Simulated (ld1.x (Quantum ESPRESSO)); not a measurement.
# A PAW potential for Ni, from input to tests

Aim: build the potential from the settings below, then test how well it stands in for the atom: other configurations, scattering, ghost states and the plane-wave cutoff that it needs.

The numbers are computed with ld1.x (Quantum ESPRESSO) 7.5 (PBE, scalar-relativistic, spin-unpolarised reference atom).

### 1 The design

Typed settings, in words:

```
element                 : nickel (Ni, Z = 28)
type                    : PAW
frozen core             : [Ne]
valence charge          : 18
reference configuration : 3s2 3p6 3d8 4s1 4p1
partial waves           : 3s (bound): rcut 1.00, rcutus 1.15 bohr; 4s (bound): rcut 1.00, rcutus 1.15 bohr; 3p (bound): rcut 1.15, rcutus 1.60 bohr; 4p (bound): rcut 1.15, rcutus 1.60 bohr; 3d (bound): rcut 0.80, rcutus 0.90 bohr; 3d channel at 0.95 Ry: rcut 0.80, rcutus 0.90 bohr
local potential         : all-electron potential smoothed inside 1.15 bohr (lloc = -1)
core correction         : Bessel-smoothed model core inside 0.75 bohr
augmentation charge     : PSQ, inside the norm-conserving radii
```

An earlier all-electron run gives the scale for the radii.

All-electron outer shells of the reference configuration (PBE, scalar-relativistic, ld1.x):

```json
{"shell": "2s", "level (eV)": "-983.71", "outermost node (bohr)": "0.07", "outermost maximum (bohr)": "0.21"}
{"shell": "2p", "level (eV)": "-846.57", "outermost node (bohr)": "–", "outermost maximum (bohr)": "0.16"}
{"shell": "3s", "level (eV)": "-113.04", "outermost node (bohr)": "0.30", "outermost maximum (bohr)": "0.64"}
{"shell": "3p", "level (eV)": "-73.38", "outermost node (bohr)": "0.27", "outermost maximum (bohr)": "0.65"}
{"shell": "3d", "level (eV)": "-10.81", "outermost node (bohr)": "–", "outermost maximum (bohr)": "0.63"}
{"shell": "4s", "level (eV)": "-6.88", "outermost node (bohr)": "0.92", "outermost maximum (bohr)": "2.18"}
{"shell": "4p", "level (eV)": "-2.11", "outermost node (bohr)": "1.00", "outermost maximum (bohr)": "3.02"}
```

### 2 Generation

File Ni.in:

```
 &input
   title='Ni', zed=28., rel=1, dft='PBE', iswitch=3,
   config='[Ar] 3d8 4s1 4p1',
   nld=3, rlderiv=1.75, eminld=-10.0, emaxld=5.0, deld=0.04
 /
 &inputp
   pseudotype=3, lpaw=.true., tm=.true., lloc=-1, rcloc=1.15,
   nlcc=.true., new_core_ps=.true., rcore=0.75,
   which_augfun='PSQ', rmatch_augfun_nc=.true.,
   file_pseudopw='Ni.UPF', file_wfcaegen='ae.wfc', file_wfcncgen='nc.wfc', file_beta='beta', file_chi='chi', file_wfcusgen='us.wfc'
 /
6
3S  1  0   2.00   0.00  1.00  1.15  0.0
4S  2  0   1.00   0.00  1.00  1.15  0.0
3P  2  1   6.00   0.00  1.15  1.60  0.0
4P  3  1   1.00   0.00  1.15  1.60  0.0
3D  3  2   8.00   0.00  0.80  0.90  0.0
3D  3  2   0.00   0.95  0.80  0.90  0.0
 &test
   configts(1)='3s2 3p6 3d8 4s1 4p1'
 /
```

Run with:

```console
$ ld1.x < Ni.in > Ni.out
```

What the program wrote to Ni.out (without the banner and most projector matrices):

```text
     Program LD1 v.7.5
     --------------------------- All-electron run ----------------------------

     Ni
     scalar relativistic calculation

     atomic number is 28.00
     dft =PBE   lsd =0 sic =0 latt =0  beta=0.20 tr2=1.0E-14
     Exchange-correlation= PBE
                           (   1   4   3   4   0   0   0)
     mesh =1195 r(mesh) =  98.77016 a.u. xmin = -7.00 dx = 0.01250
     1 Ry =  13.60569312 eV, c = 137.03599908

     n l     nl                  e(Ry)          e(Ha)          e(eV)
     1 0     1S 1( 2.00)      -603.7324      -301.8662     -8214.1980
     2 0     2S 1( 2.00)       -72.3017       -36.1509      -983.7153
     2 1     2P 1( 6.00)       -62.2220       -31.1110      -846.5730
     3 0     3S 1( 2.00)        -8.3086        -4.1543      -113.0437
     3 1     3P 1( 6.00)        -5.3932        -2.6966       -73.3782
     3 2     3D 1( 8.00)        -0.7946        -0.3973       -10.8109
     4 0     4S 1( 1.00)        -0.5059        -0.2529        -6.8825
     4 1     4P 1( 1.00)        -0.1554        -0.0777        -2.1150

     final scf error:  9.5E-15 reached in  32 iterations

     Etot =   -3040.739645 Ry,   -1520.369823 Ha,  -41371.370482 eV

     Ekin =    3082.972053 Ry,    1541.486027 Ha,   41945.971663 eV
     Encl =   -7294.444877 Ry,   -3647.222438 Ha,  -99245.978498 eV
     Eh   =    1297.070766 Ry,     648.535383 Ha,   17647.546797 eV
     Exc  =    -126.337587 Ry,     -63.168794 Ha,   -1718.910444 eV

     normalization and overlap integrals

     s(1S/1S) =  1.000000  <r> =   0.0541  <r2> =    0.0039  r(max) =   0.0353
     s(2S/2S) =  1.000000  <r> =   0.2449  <r2> =    0.0708  r(max) =   0.2055
     s(2P/2P) =  1.000000  <r> =   0.2153  <r2> =    0.0569  r(max) =   0.1641
     s(3S/3S) =  1.000000  <r> =   0.7402  <r2> =    0.6330  r(max) =   0.6410
     s(3P/3P) =  1.000000  <r> =   0.7786  <r2> =    0.7161  r(max) =   0.6491
     s(3D/3D) =  1.000000  <r> =   1.0001  <r2> =    1.3460  r(max) =   0.6331
     s(4S/4S) =  1.000000  <r> =   2.7201  <r2> =    8.6261  r(max) =   2.1821
     s(4P/4P) =  1.000000  <r> =   4.0140  <r2> =   19.4228  r(max) =   3.0201

     ------------------------ End of All-electron run ------------------------

     --------------------- Generating PAW atomic setup --------------------

      Generating local potential from pseudized AE potential:
      Matching radius rcloc =   1.1500

      Local pseudo, rcloc= 1.153 Estimated cut-off energy=    18.62 Ry

      Computing core charge for nlcc:

       r > 0.75 : true rho core
      Core charge pseudized with two Bessel functions
      Integrated core pseudo-charge :   0.36
      Wfc-us  3S rcutus= 1.153  Estimated cut-off energy=    40.07 Ry
      Wfc-us  4S rcutus= 1.153  Estimated cut-off energy=    80.41 Ry
      Wfc-us  3P rcutus= 1.596  Estimated cut-off energy=    34.17 Ry
      Wfc-us  4P rcutus= 1.596  Estimated cut-off energy=    64.87 Ry
      Wfc-us  3D rcutus= 0.898  Estimated cut-off energy=   140.47 Ry
      Wfc-us  3D rcutus= 0.898  Estimated cut-off energy=   147.54 Ry

     Required augmentation: PSQ   radius:    1.600000

     Q pseudized with Bessel functions
     Expected ecutrho=     620.0520 due to l1=  2   l2=  2

     Estimated PAW energy = -428.307862 Ryd

     The PAW screened D coefficients
     6.87142     2.84224     0.00000     0.00000     0.00000     0.00000
     2.84224     0.89372     0.00000     0.00000     0.00000     0.00000
     0.00000     0.00000    -4.06209     0.53025     0.00000     0.00000
     0.00000     0.00000     0.53025    -0.13735     0.00000     0.00000
     0.00000     0.00000     0.00000     0.00000    -3.89243    -2.71330
     0.00000     0.00000     0.00000     0.00000    -2.71330    -1.88136

     The PAW descreened D coefficients (US)
    -0.25888    -1.33628     0.00000     0.00000     0.00000     0.00000
    -1.33628    -0.67626     0.00000     0.00000     0.00000     0.00000
     0.00000     0.00000     5.79846    -0.20121     0.00000     0.00000
     0.00000     0.00000    -0.20121    -4.71520     0.00000     0.00000
     0.00000     0.00000     0.00000     0.00000    -0.67906    -0.27211
     0.00000     0.00000     0.00000     0.00000    -0.27211    -0.03788

     ------------------- End of pseudopotential generation -------------------

     [... the all-electron block is printed once more ...]


     Computing logarithmic derivative in   1.75341
     Computing logarithmic derivative in   1.75341
     Computing the partial wave expansion
     R is outside the sphere for l=    0 j= 0.00
     R is outside the sphere for l=    0 j= 0.00
     R is outside the sphere for l=    1 j= 0.00
     R is outside the sphere for l=    1 j= 0.00
     R is outside the sphere for l=    2 j= 0.00
     R is outside the sphere for l=    2 j= 0.00

     ---------------------- Testing the pseudopotential ----------------------

     Ni
     scalar relativistic calculation

     atomic number is 28.00   valence charge is 18.00
     dft = SLA  PW   PBX  PBC   lsd =0 sic =0 latt =0  beta=0.20 tr2=1.0E-14
     mesh =1195 r(mesh) =  98.77016 xmin = -7.00 dx = 0.01250

     n l     nl             e AE (Ry)        e PS (Ry)    De AE-PS (Ry)
     1 0     3S   1( 2.00)       -8.30856       -8.30849       -0.00007
     2 1     3P   1( 6.00)       -5.39320       -5.39314       -0.00006
     3 2     3D   1( 8.00)       -0.79458       -0.79454       -0.00004
     2 0     4S   1( 1.00)       -0.50585       -0.50583       -0.00002
     3 1     4P   1( 1.00)       -0.15545       -0.15544       -0.00000

     eps = 8.1E-15  iter =  6

     Etot =   -3040.739645 Ry,   -1520.369823 Ha,  -41371.370482 eV
     Etotps =  -428.307882 Ry,    -214.153941 Ha,   -5827.425608 eV

     Ekin =     379.894014 Ry,     189.947007 Ha,    5168.721370 eV
     Encl =    -975.754499 Ry,    -487.877249 Ha,  -13275.816275 eV
     Ehrt =     293.890347 Ry,     146.945174 Ha,    3998.581873 eV
     Ecxc =    -126.337744 Ry,     -63.168872 Ha,   -1718.912576 eV
     (Ecc =      -0.516034 Ry,      -0.258017 Ha,      -7.021005 eV)

     ---------------------- End of pseudopotential test ----------------------
```

Wall time 2.1 s (1 thread, shared host). (Generation and the later configuration tests together.)

All-electron and pseudo partial waves u(r) = r·R(r), from the program's wave files:

| r (bohr) | 3s AE | 3s PS | 4s AE | 4s PS |
| --- | --- | --- | --- | --- |
| 0.080 | -0.1224 | 0.3332 | 0.0321 | -0.1547 |
| 0.160 | -0.6891 | 0.6459 | 0.1730 | -0.2926 |
| 0.240 | -0.4280 | 0.9195 | 0.0984 | -0.3993 |
| 0.320 | 0.1494 | 1.1392 | -0.0545 | -0.4654 |
| 0.400 | 0.6856 | 1.2956 | -0.1878 | -0.4876 |
| 0.480 | 1.0537 | 1.3847 | -0.2658 | -0.4680 |
| 0.560 | 1.2458 | 1.4087 | -0.2862 | -0.4139 |
| 0.640 | 1.2991 | 1.3750 | -0.2606 | -0.3350 |
| 0.720 | 1.2590 | 1.2949 | -0.2032 | -0.2417 |
| 0.800 | 1.1638 | 1.1823 | -0.1266 | -0.1432 |
| 0.880 | 1.0417 | 1.0514 | -0.0407 | -0.0457 |
| 0.960 | 0.9111 | 0.9155 | 0.0478 | 0.0472 |
| 1.040 | 0.7835 | 0.7846 | 0.1343 | 0.1344 |
| 1.120 | 0.6651 | 0.6651 | 0.2157 | 0.2157 |
| 1.200 | 0.5589 | 0.5589 | 0.2905 | 0.2905 |
| 1.280 | 0.4660 | 0.4660 | 0.3578 | 0.3578 |
| 1.360 | 0.3861 | 0.3861 | 0.4172 | 0.4172 |
| 1.440 | 0.3183 | 0.3183 | 0.4689 | 0.4689 |
| 1.520 | 0.2612 | 0.2612 | 0.5131 | 0.5131 |
| 1.600 | 0.2136 | 0.2136 | 0.5503 | 0.5503 |
| 1.680 | 0.1742 | 0.1742 | 0.5810 | 0.5810 |
| 1.760 | 0.1417 | 0.1417 | 0.6057 | 0.6057 |
| 1.840 | 0.1150 | 0.1150 | 0.6250 | 0.6250 |
| 1.920 | 0.0932 | 0.0932 | 0.6394 | 0.6394 |
| 2.000 | 0.0753 | 0.0753 | 0.6495 | 0.6495 |
| 2.080 | 0.0609 | 0.0609 | 0.6556 | 0.6556 |

### 3 Testing the new file in other configurations

File Ni.test.in:

```
 &input
   title='Ni', zed=28., rel=1, dft='PBE', iswitch=2,
   config='[Ar] 3d8 4s1 4p1'
 /
 &test
   file_pseudo='Ni.UPF', nconf=8,
   configts(1)='3s2 3p6 3d8 4s1 4p1',
   configts(2)='3s2 3p6 3d8 4s2 4p0',
   configts(3)='3s2 3p6 3d8 4s1 4p0',
   configts(4)='3s2 3p6 3d8 4s0 4p0',
   configts(5)='3s2 3p6 3d6 4s0 4p0',
   configts(6)='3s2 3p6 3d7 4s0 4p0',
   configts(7)='3s2 3p6 3d7 4s2 4p1',
   configts(8)='3s1 3p6 3d8 4s2 4p0'
 /
```

Run with:

```console
$ ld1.x < Ni.test.in > Ni.test.out
```

Ni.test.out, the pseudopotential blocks, each with the warnings that came before it:

```text
     ---------------------- Testing the pseudopotential ----------------------

     Ni
     scalar relativistic calculation

     atomic number is 28.00   valence charge is 18.00
     dft =SLA  PW   PBX  PBC   lsd =0 sic =0 latt =0  beta=0.20 tr2=1.0E-14
     mesh =1195 r(mesh) =  98.77016 xmin = -7.00 dx = 0.01250

     n l     nl             e AE (Ry)        e PS (Ry)    De AE-PS (Ry)
     1 0     3S   1( 2.00)       -8.30856       -8.30849       -0.00007
     2 1     3P   1( 6.00)       -5.39320       -5.39314       -0.00006
     3 2     3D   1( 8.00)       -0.79458       -0.79454       -0.00004
     2 0     4S   1( 1.00)       -0.50585       -0.50583       -0.00002
     3 1     4P   1( 1.00)       -0.15545       -0.15544       -0.00000

     eps = 8.1E-15  iter =  6

     Etot =   -3040.739645 Ry,   -1520.369823 Ha,  -41371.370482 eV
     Etotps =  -428.307882 Ry,    -214.153941 Ha,   -5827.425608 eV

     Ekin =     379.894014 Ry,     189.947007 Ha,    5168.721370 eV
     Encl =    -975.754499 Ry,    -487.877249 Ha,  -13275.816276 eV
     Ehrt =     293.890347 Ry,     146.945174 Ha,    3998.581873 eV
     Ecxc =    -126.337744 Ry,     -63.168872 Ha,   -1718.912576 eV
     (Ecc =      -0.516034 Ry,      -0.258017 Ha,      -7.021005 eV)

     ---------------------- End of pseudopotential test ----------------------

     ---------------------- Testing the pseudopotential ----------------------

     Ni
     [...]
     n l     nl             e AE (Ry)        e PS (Ry)    De AE-PS (Ry)
     1 0     3S   1( 2.00)       -8.16269       -8.16776        0.00508  !
     2 1     3P   1( 6.00)       -5.24690       -5.25153        0.00463
     3 2     3D   1( 8.00)       -0.65222       -0.65565        0.00343
     2 0     4S   1( 2.00)       -0.41473       -0.41432       -0.00041
     3 1     4P   1( 0.00)       -0.09004       -0.09236        0.00231

     eps = 1.3E-15  iter = 13

     Etot =   -3041.077413 Ry,   -1520.538706 Ha,  -41375.966038 eV
     Etotps =  -428.644926 Ry,    -214.322463 Ha,   -5832.011319 eV
     dEtot_ae =      -0.337767 Ry
     dEtot_ps =      -0.337044 Ry,   Delta E=      -0.000724 Ry

     [...]
     ---------------------- End of pseudopotential test ----------------------

     ---------------------- Testing the pseudopotential ----------------------

     Ni
     [...]
     n l     nl             e AE (Ry)        e PS (Ry)    De AE-PS (Ry)
     1 0     3S   1( 2.00)       -8.83216       -8.83601        0.00385
     2 1     3P   1( 6.00)       -5.91742       -5.92097        0.00356
     3 2     3D   1( 8.00)       -1.31740       -1.32007        0.00267
     2 0     4S   1( 1.00)       -0.96899       -0.96870       -0.00029
     3 1     4P   1( 0.00)       -0.55731       -0.55855        0.00125

     eps = 4.7E-15  iter = 14

     Etot =   -3040.392221 Ry,   -1520.196111 Ha,  -41366.643535 eV
     Etotps =  -427.960037 Ry,    -213.980019 Ha,   -5822.692936 eV
     dEtot_ae =       0.347424 Ry
     dEtot_ps =       0.347845 Ry,   Delta E=      -0.000421 Ry

     [...]
     ---------------------- End of pseudopotential test ----------------------

     ---------------------- Testing the pseudopotential ----------------------

     Ni
     [...]
     n l     nl             e AE (Ry)        e PS (Ry)    De AE-PS (Ry)
     1 0     3S   1( 2.00)       -9.60968       -9.61251        0.00283
     2 1     3P   1( 6.00)       -6.69549       -6.69816        0.00266
     3 2     3D   1( 8.00)       -2.08483       -2.08689        0.00206
     2 0     4S   1( 0.00)       -1.59120       -1.59116       -0.00003
     3 1     4P   1( 0.00)       -1.10409       -1.11311        0.00902  !

     eps = 4.4E-16  iter = 13

     Etot =   -3039.116953 Ry,   -1519.558476 Ha,  -41349.292622 eV
     Etotps =  -426.684803 Ry,    -213.342401 Ha,   -5805.342487 eV
     dEtot_ae =       1.622693 Ry
     dEtot_ps =       1.623079 Ry,   Delta E=      -0.000387 Ry

     [...]
     ---------------------- End of pseudopotential test ----------------------

     Warning: n=3, l=1 expected 1 nodes, found 2
     ---------------------- Testing the pseudopotential ----------------------

     Ni
     [...]
     n l     nl             e AE (Ry)        e PS (Ry)    De AE-PS (Ry)
     1 0     3S   1( 2.00)      -12.72141      -12.82232        0.10091  !
     2 1     3P   1( 6.00)       -9.77000       -9.85358        0.08358  !
     3 2     3D   1( 6.00)       -5.03277       -5.12040        0.08763  !
     2 0     4S   1( 0.00)       -3.43415       -3.44417        0.01002  !
     3 1     4P   1( 0.00)       -2.75178       -2.75178        0.00000

     eps = 9.5E-15  iter = 16

     Etot =   -3032.132874 Ry,   -1516.066437 Ha,  -41254.269391 eV
     Etotps =  -419.631552 Ry,    -209.815776 Ha,   -5709.378114 eV
     dEtot_ae =       8.606771 Ry
     dEtot_ps =       8.676331 Ry,   Delta E=      -0.069559 Ry

     [...]
     ---------------------- End of pseudopotential test ----------------------

     ---------------------- Testing the pseudopotential ----------------------

     Ni
     [...]
     n l     nl             e AE (Ry)        e PS (Ry)    De AE-PS (Ry)
     1 0     3S   1( 2.00)      -11.06764      -11.10348        0.03584  !
     2 1     3P   1( 6.00)       -8.13681       -8.16846        0.03165  !
     3 2     3D   1( 7.00)       -3.45909       -3.48817        0.02909  !
     2 0     4S   1( 0.00)       -2.46040       -2.46222        0.00182
     3 1     4P   1( 0.00)       -1.87049       -2.14580        0.27531  !

     eps = 7.9E-15  iter = 18

     Etot =   -3036.363194 Ry,   -1518.181597 Ha,  -41311.825830 eV
     Etotps =  -423.917605 Ry,    -211.958803 Ha,   -5767.692849 eV
     dEtot_ae =       4.376451 Ry
     dEtot_ps =       4.390277 Ry,   Delta E=      -0.013826 Ry

     [...]
     ---------------------- End of pseudopotential test ----------------------

     Warning: n=2, l=1 expected 0 nodes, found 1
     ---------------------- Testing the pseudopotential ----------------------

     Ni
     [...]
     n l     nl             e AE (Ry)        e PS (Ry)    De AE-PS (Ry)
     1 0     3S   1( 2.00)       -8.77313       -8.63392       -0.13921  !
     2 1     3P   1( 6.00)       -5.84367       -5.70561       -0.13807  !
     3 2     3D   1( 7.00)       -1.19138       -1.06534       -0.12603  !
     2 0     4S   1( 2.00)       -0.59353       -0.54602       -0.04751  !
     3 1     4P   1( 1.00)       -0.19240       -0.21297        0.02058  !

     eps = 3.7E-15  iter = 19

     Etot =   -3040.302371 Ry,   -1520.151185 Ha,  -41365.421059 eV
     Etotps =  -427.895610 Ry,    -213.947805 Ha,   -5821.816355 eV
     dEtot_ae =       0.437275 Ry
     dEtot_ps =       0.412272 Ry,   Delta E=       0.025002 Ry

     [...]
     ---------------------- End of pseudopotential test ----------------------

     ---------------------- Testing the pseudopotential ----------------------

     Ni
     [...]
     n l     nl             e AE (Ry)        e PS (Ry)    De AE-PS (Ry)
     1 0     3S   1( 1.00)       -9.43918       -9.47687        0.03769  !
     2 1     3P   1( 6.00)       -6.50829       -6.54050        0.03221  !
     3 2     3D   1( 8.00)       -1.83761       -1.86664        0.02904  !
     2 0     4S   1( 2.00)       -1.10929       -1.10877       -0.00052
     3 1     4P   1( 0.00)       -0.64687       -0.72648        0.07961  !

     eps = 2.1E-15  iter = 15

     Etot =   -3032.301928 Ry,   -1516.150964 Ha,  -41256.569491 eV
     Etotps =  -419.848141 Ry,    -209.924071 Ha,   -5712.324969 eV
     dEtot_ae =       8.437717 Ry
     dEtot_ps =       8.459741 Ry,   Delta E=      -0.022024 Ry

     [...]
     ---------------------- End of pseudopotential test ----------------------
```

Energies count from the reference configuration 3s2 3p6 3d8 4s1 4p1; the error is all-electron less pseudo. A star marks tests that logged a warning.

| valence configuration | charge | ΔE all-electron (eV) | error AE − PS (meV) |
| --- | --- | --- | --- |
| 3s2 3p6 3d8 4s2 4p0 | 0 | -4.596 | -9.9 |
| 3s2 3p6 3d8 4s1 4p0 | +1 | 4.727 | -5.7 |
| 3s2 3p6 3d8 4s0 4p0 | +2 | 22.078 | -5.3 |
| 3s2 3p6 3d6 4s0 4p0 * | +4 | 117.101 | -946 |
| 3s2 3p6 3d7 4s0 4p0 | +3 | 59.545 | -188 |
| 3s2 3p6 3d7 4s2 4p1 * | 0 | 5.949 | +340 |
| 3s1 3p6 3d8 4s2 4p0 | +1 | 114.801 | -300 |

### 4 Scattering by logarithmic derivatives

Taken from the files of the generation run. The phase is arctan(r·u′/u) with u = r·R, unwrapped, with energies in Ry. A pole is an energy at which the radial function vanishes at the test radius. The pseudo phase is shifted by a multiple of π to meet the all-electron one at the reference energy. Levels narrower than the energy grid can be missing from the poles. Left out: p, where the overlap operator is not positive , so their phases aren't trusted. The last column is the largest difference on the grid between −1 and +1 Ry.

```tsv
channel	radius (bohr)	reference (Ry)	poles AE	poles PS	window around the reference with phases within 0.05 rad (Ry)	largest difference near zero (rad)
s	1.75	-0.51	-8.19	-8.19	the whole range	0.000
d	1.75	-0.79	-0.25	-0.25	the whole range	0.000
```

Phases (rad) along the scan:

| E (Ry) | s AE | s PS | d AE | d PS |
| --- | --- | --- | --- | --- |
| -10.00 | 1.349 | 1.349 | 1.392 | 1.392 |
| -9.52 | 1.331 | 1.331 | 1.387 | 1.387 |
| -9.04 | 1.292 | 1.292 | 1.383 | 1.383 |
| -8.56 | 1.050 | 1.050 | 1.377 | 1.377 |
| -8.08 | -1.645 | -1.645 | 1.372 | 1.372 |
| -7.60 | -1.737 | -1.737 | 1.365 | 1.365 |
| -7.12 | -1.767 | -1.767 | 1.358 | 1.358 |
| -6.64 | -1.787 | -1.787 | 1.351 | 1.351 |
| -6.16 | -1.804 | -1.804 | 1.342 | 1.342 |
| -5.68 | -1.820 | -1.820 | 1.332 | 1.332 |
| -5.20 | -1.837 | -1.837 | 1.321 | 1.321 |
| -4.72 | -1.856 | -1.856 | 1.307 | 1.307 |
| -4.24 | -1.877 | -1.877 | 1.291 | 1.291 |
| -3.76 | -1.902 | -1.902 | 1.270 | 1.270 |
| -3.28 | -1.932 | -1.932 | 1.244 | 1.244 |
| -2.80 | -1.969 | -1.969 | 1.207 | 1.206 |
| -2.32 | -2.016 | -2.016 | 1.148 | 1.148 |
| -1.84 | -2.079 | -2.079 | 1.035 | 1.035 |
| -1.36 | -2.167 | -2.167 | 0.700 | 0.700 |
| -0.88 | -2.295 | -2.295 | -0.777 | -0.777 |
| -0.40 | -2.493 | -2.493 | -1.494 | -1.494 |
| 0.08 | -2.804 | -2.804 | -1.676 | -1.676 |
| 0.56 | -3.241 | -3.241 | -1.769 | -1.769 |
| 1.04 | -3.686 | -3.686 | -1.840 | -1.840 |
| 1.52 | -4.010 | -4.009 | -1.908 | -1.908 |
| 2.00 | -4.216 | -4.215 | -1.986 | -1.986 |
| 2.48 | -4.349 | -4.349 | -2.086 | -2.086 |
| 2.96 | -4.440 | -4.440 | -2.230 | -2.230 |
| 3.44 | -4.506 | -4.505 | -2.457 | -2.457 |
| 3.92 | -4.556 | -4.555 | -2.826 | -2.827 |
| 4.40 | -4.595 | -4.594 | -3.335 | -3.337 |
| 4.88 | -4.627 | -4.626 | -3.796 | -3.798 |

### 5 Plane-wave convergence, by spherical Bessel functions

This step uses the generator's waves and projectors in a separate script. Basis: spherical Bessel functions vanishing at 20 bohr, q² up to the cutoff; potential fixed at the reference.

No cutoffs are read. The overlap operator is not positive in p (lowest eigenvalue -8.103), so the test is not defined there. The ghost test is not conclusive.

### 6 What came out

| quantity | value |
| --- | --- |
| cutoffs | not determined |
| bound ghosts | not determined |
| largest test error (AE − PS) | -946 meV, for 3s2 3p6 3d6 4s0 4p0 (one of 2 tests with a warning) |
| largest phase difference near zero energy, channels read | 0.000 rad |
| lowest eigenvalue of the overlap (Bessel basis) | -8.103 (p) |
| density cutoff estimated by the generator | 620 Ry |

In words: The overlap operator is not positive definite in p, so a plane-wave run would break down once the basis is large enough. By total energies transferability is poor: the largest error is 946 meV on 117.1 eV, for 3s2 3p6 3d6 4s0 4p0. That test lies far up in energy; among those under 40 eV, nearer to bonding, the largest error is 340 meV. No cutoffs are read. Ghosts could not be judged. Near zero energy the phases of the channels with partial waves that could be evaluated agree within 0.001 rad. All of this concerns the isolated atom, not yet a solid.
